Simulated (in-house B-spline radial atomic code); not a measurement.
**Fr²⁺: a test of the first knot**

Aim: see how the result and the number of iterations for Fr²⁺ depend on the first knot.

Method: non-relativistic PW91, spin-polarised, spherical fractional occupations, point nucleus, basis-set limit. Code: in-house B-spline radial atomic code version 1.

### Step 1. Starting point

| Property | Result |
| --- | --- |
| element | francium (Z = 87) |
| charge | +2 |
| electrons | 85 |
| configuration | [Xe] 4f14 5d10 6s2 6p5 |
| Hamiltonian | non-relativistic |
| nucleus | point |

The outer shells:

[Xe] 4f14 5d10 6s2 6p5
```
[Xe] core
4f [↑↓][↑↓][↑↓][↑↓][↑↓][↑↓][↑↓]
5d [↑↓][↑↓][↑↓][↑↓][↑↓]
6s [↑↓]
6p [↑↓][↑↓][↑ ]
```

Where spins are not typed, each open shell is filled with up spins first.

A run counts as converged when the orbital gradient is under the tolerance times 87 hartree (or under the basis's noise floor) and the energy moved by less than 1e-8 hartree times the root of its size. Energy differences under 7e-05 hartree are noise.

### Step 2. Reference run with standard settings

Settings of the run:

```ini
Z = 87
electrons = 85.0
configuration = [Xe] 4f14 5d10 6s2 6p5
hamiltonian = nr
method = pw91,pw91
spin_polarised = True
knot_spacing = 0.22
spline_order = 8
gauss_points = 12
box_radius = 22.22
max_iterations = 70
damping = 0.5
damped_steps = 3
diis_vectors = 10
tolerance = 1e-08
start = Thomas-Fermi
```

Launch:

```sh
python run_scf.py task.json out
```

One command runs all members of the session, one after another, from task.json.

Main fields of the result record, rounded:

```text
{
  "status": "converged",
  "scf [iteration, energy, orbital gradient]": [
    [1, -22476.5199133, 1.13],
    [2, -22478.1085813, 0.344],
    [3, -22480.6169298, 0.0304],
    [4, -22480.6375362, 0.0119],
    [5, -22480.6399277, 0.00281],
    [6, -22480.6401598, 0.000696],
    [7, -22480.6401765, 6.3e-05],
    [8, -22480.6401766, 2.98e-05],
    [9, -22480.6401766, 2.02e-06],
    [10, -22480.6401766, 8.71e-08]
  ],
  "energy [hartree]": {"total": -22480.6401766, "kinetic": 22475.7149709, "nuclear": -53346.2727952, "coulomb": 8789.5748474, "xc": -399.65719971},
  "orbitals [hartree, bohr; first row names the columns]": [
    ["name", "occ", "eps", "<r>"],
    ["1s up", 1.0, -3286.1397, 0.017388],
    ["1s down", 1.0, -3286.1387, 0.017388],
    ["2s up", 1.0, -562.62045, 0.072942],
    ["2s down", 1.0, -562.62003, 0.072942],
    ["2p up", 3.0, -543.17273, 0.061551],
    ["2p down", 3.0, -543.17199, 0.061551],
    ["3s up", 1.0, -138.60451, 0.1825],
    ["3s down", 1.0, -138.60396, 0.1825],
    ["3p up", 3.0, -129.21563, 0.17334],
    ["3p down", 3.0, -129.21494, 0.17334],
    ["3d up", 5.0, -111.673, 0.1506],
    ["3d down", 5.0, -111.67235, 0.1506],
    ["4s up", 1.0, -33.480885, 0.39405],
    ["4s down", 1.0, -33.479832, 0.39405],
    ["4p up", 3.0, -29.249983, 0.39487],
    ["4p down", 3.0, -29.248849, 0.39486],
    ["4d up", 5.0, -21.394184, 0.39442],
    ["4d down", 5.0, -21.392994, 0.39441],
    ["5s up", 1.0, -7.0853147, 0.83944],
    ["5s down", 1.0, -7.082447, 0.83937],
    ["5p up", 3.0, -5.5452978, 0.8848],
    ["5p down", 3.0, -5.5422841, 0.88457],
    ["4f up", 7.0, -10.614596, 0.38966],
    ["4f down", 7.0, -10.613358, 0.38965],
    ["5d up", 5.0, -2.9274121, 1.0206],
    ["5d down", 5.0, -2.9228148, 1.0192],
    ["6s up", 1.0, -1.3798551, 1.9407],
    ["6s down", 1.0, -1.355427, 1.9393],
    ["6p up", 3.0, -0.98782599, 2.2023],
    ["6p down", 2.0, -0.96279646, 2.208]
  ],
  "sum_r [bohr^k]": {"-1": 613.1755, "1": 48.10656, "2": 60.61058},
  "density_at_nucleus [bohr^-3]": 474375.3,
  "spin_density_at_nucleus [bohr^-3]": -0.445738,
  "mass_velocity [hartree]": -4908.012,
  "darwin [hartree]": 3452.168
}
```

Wall time 0.39 s (1 thread, shared host).

### Step 3. First knot 1.15e-06

The settings differ from step 2 so:

```diff
@@ -10,2 +10,3 @@
 box_radius = 22.22
+first_knot = 1.15e-06
 max_iterations = 70
```

Results of the run:

```text
{
  "status": "converged",
  "scf [iteration, energy, orbital gradient]": [
    [1, -22476.5199403, 1.12],
    [2, -22478.1085622, 0.346],
    [3, -22480.6169369, 0.0315],
    [4, -22480.6375289, 0.0124],
    [5, -22480.6399239, 0.00257],
    [6, -22480.6401553, 0.000679],
    [7, -22480.640172, 6.46e-05],
    [8, -22480.6401721, 2.91e-05]
  ],
  "energy [hartree]": {"total": -22480.6401721, "kinetic": 22475.7317369, "nuclear": -53346.309403, "coulomb": 8789.59520277, "xc": -399.657708721},
  "orbitals [hartree, bohr; first row names the columns]": [
    ["name", "occ", "eps", "<r>"],
    ["1s up", 1.0, -3286.1393, 0.017388],
    ["1s down", 1.0, -3286.1383, 0.017388],
    ["2s up", 1.0, -562.62006, 0.072942],
    ["2s down", 1.0, -562.61965, 0.072942],
    ["2p up", 3.0, -543.17234, 0.061551],
    ["2p down", 3.0, -543.17159, 0.061551],
    ["3s up", 1.0, -138.60418, 0.1825],
    ["3s down", 1.0, -138.60363, 0.1825],
    ["3p up", 3.0, -129.21529, 0.17334],
    ["3p down", 3.0, -129.2146, 0.17334],
    ["3d up", 5.0, -111.67265, 0.1506],
    ["3d down", 5.0, -111.672, 0.1506],
    ["4s up", 1.0, -33.480648, 0.39405],
    ["4s down", 1.0, -33.479595, 0.39405],
    ["4p up", 3.0, -29.249746, 0.39487],
    ["4p down", 3.0, -29.248612, 0.39486],
    ["4d up", 5.0, -21.393946, 0.39441],
    ["4d down", 5.0, -21.392755, 0.39441],
    ["5s up", 1.0, -7.0851815, 0.83944],
    ["5s down", 1.0, -7.0823137, 0.83937],
    ["5p up", 3.0, -5.5451714, 0.8848],
    ["5p down", 3.0, -5.5421574, 0.88457],
    ["4f up", 7.0, -10.614354, 0.38966],
    ["4f down", 7.0, -10.613116, 0.38965],
    ["5d up", 5.0, -2.9273036, 1.0206],
    ["5d down", 5.0, -2.9227056, 1.0192],
    ["6s up", 1.0, -1.379815, 1.9407],
    ["6s down", 1.0, -1.3553864, 1.9392],
    ["6p up", 3.0, -0.9877947, 2.2022],
    ["6p down", 2.0, -0.96276498, 2.208]
  ],
  "sum_r [bohr^k]": {"-1": 613.176, "1": 48.1062, "2": 60.60932},
  "energy_minus_base [hartree]": 4.53015673e-06
}
```

It took 0.17 s on 1 thread, shared host.

energy_minus_base is the energy less that of the reference run.

### Step 4. First knot 1.15e-05

The settings differ from step 3 so:

```diff
@@ -10,3 +10,3 @@
 box_radius = 22.22
-first_knot = 1.15e-06
+first_knot = 1.15e-05
 max_iterations = 70
```

Results of the run:

```text
{
  "status": "converged",
  "scf [iteration, energy, orbital gradient]": [
    [1, -22476.5201697, 1.11],
    [2, -22478.108413, 0.346],
    [3, -22480.6169244, 0.032],
    [4, -22480.6375346, 0.0122],
    [5, -22480.6399297, 0.00288],
    [6, -22480.6401621, 0.000695],
    [7, -22480.6401789, 6.18e-05],
    [8, -22480.6401789, 2.96e-05]
  ],
  "energy [hartree]": {"total": -22480.6401789, "kinetic": 22475.7318396, "nuclear": -53346.310133, "coulomb": 8789.59584852, "xc": -399.657734057},
  "orbitals [hartree, bohr; first row names the columns]": [
    ["name", "occ", "eps", "<r>"],
    ["1s up", 1.0, -3286.1393, 0.017388],
    ["1s down", 1.0, -3286.1383, 0.017388],
    ["2s up", 1.0, -562.62005, 0.072942],
    ["2s down", 1.0, -562.61964, 0.072942],
    ["2p up", 3.0, -543.17233, 0.061551],
    ["2p down", 3.0, -543.17158, 0.061551],
    ["3s up", 1.0, -138.60417, 0.1825],
    ["3s down", 1.0, -138.60362, 0.1825],
    ["3p up", 3.0, -129.21528, 0.17334],
    ["3p down", 3.0, -129.21459, 0.17334],
    ["3d up", 5.0, -111.67264, 0.1506],
    ["3d down", 5.0, -111.67199, 0.1506],
    ["4s up", 1.0, -33.480639, 0.39405],
    ["4s down", 1.0, -33.479586, 0.39405],
    ["4p up", 3.0, -29.249737, 0.39487],
    ["4p down", 3.0, -29.248603, 0.39486],
    ["4d up", 5.0, -21.393938, 0.39441],
    ["4d down", 5.0, -21.392747, 0.39441],
    ["5s up", 1.0, -7.085175, 0.83944],
    ["5s down", 1.0, -7.0823072, 0.83937],
    ["5p up", 3.0, -5.5451651, 0.8848],
    ["5p down", 3.0, -5.5421511, 0.88457],
    ["4f up", 7.0, -10.614346, 0.38966],
    ["4f down", 7.0, -10.613107, 0.38965],
    ["5d up", 5.0, -2.9272973, 1.0206],
    ["5d down", 5.0, -2.9226995, 1.0192],
    ["6s up", 1.0, -1.3798106, 1.9407],
    ["6s down", 1.0, -1.3553817, 1.9392],
    ["6p up", 3.0, -0.98779057, 2.2022],
    ["6p down", 2.0, -0.96276123, 2.2079]
  ],
  "sum_r [bohr^k]": {"-1": 613.176, "1": 48.10613, "2": 60.6088},
  "energy_minus_base [hartree]": -2.32330785e-06
}
```

It took 0.15 s on 1 thread, shared host.

### Step 5. First knot 0.000115

The settings differ from step 4 so:

```diff
@@ -10,3 +10,3 @@
 box_radius = 22.22
-first_knot = 1.15e-05
+first_knot = 0.000115
 max_iterations = 70
```

Results of the run:

```text
{
  "status": "converged",
  "scf [iteration, energy, orbital gradient]": [
    [1, -22476.5203974, 1.12],
    [2, -22478.1083336, 0.348],
    [3, -22480.6169451, 0.0317],
    [4, -22480.6375282, 0.0124],
    [5, -22480.6399237, 0.00256],
    [6, -22480.640155, 0.000684],
    [7, -22480.6401717, 6.47e-05],
    [8, -22480.6401717, 2.88e-05],
    [9, -22480.6401718, 1.76e-06]
  ],
  "energy [hartree]": {"total": -22480.6401718, "kinetic": 22475.7144375, "nuclear": -53346.2704515, "coulomb": 8789.57299864, "xc": -399.657156343},
  "orbitals [hartree, bohr; first row names the columns]": [
    ["name", "occ", "eps", "<r>"],
    ["1s up", 1.0, -3286.1397, 0.017388],
    ["1s down", 1.0, -3286.1388, 0.017388],
    ["2s up", 1.0, -562.62047, 0.072942],
    ["2s down", 1.0, -562.62006, 0.072942],
    ["2p up", 3.0, -543.17276, 0.061551],
    ["2p down", 3.0, -543.17201, 0.061551],
    ["3s up", 1.0, -138.60454, 0.1825],
    ["3s down", 1.0, -138.60399, 0.1825],
    ["3p up", 3.0, -129.21565, 0.17334],
    ["3p down", 3.0, -129.21496, 0.17334],
    ["3d up", 5.0, -111.67303, 0.1506],
    ["3d down", 5.0, -111.67237, 0.1506],
    ["4s up", 1.0, -33.480908, 0.39405],
    ["4s down", 1.0, -33.479855, 0.39405],
    ["4p up", 3.0, -29.250006, 0.39487],
    ["4p down", 3.0, -29.248873, 0.39486],
    ["4d up", 5.0, -21.394208, 0.39442],
    ["4d down", 5.0, -21.393017, 0.39441],
    ["5s up", 1.0, -7.0853322, 0.83944],
    ["5s down", 1.0, -7.0824646, 0.83937],
    ["5p up", 3.0, -5.5453153, 0.8848],
    ["5p down", 3.0, -5.5423015, 0.88457],
    ["4f up", 7.0, -10.614619, 0.38966],
    ["4f down", 7.0, -10.613381, 0.38965],
    ["5d up", 5.0, -2.9274293, 1.0206],
    ["5d down", 5.0, -2.9228318, 1.0192],
    ["6s up", 1.0, -1.3798651, 1.9407],
    ["6s down", 1.0, -1.3554374, 1.9393],
    ["6p up", 3.0, -0.98783592, 2.2023],
    ["6p down", 2.0, -0.9628067, 2.208]
  ],
  "sum_r [bohr^k]": {"-1": 613.1755, "1": 48.10668, "2": 60.61135},
  "energy_minus_base [hartree]": 4.85683995e-06
}
```

Wall time 0.13 s (1 thread, shared host).

(Part 1 of 2 ends here.)
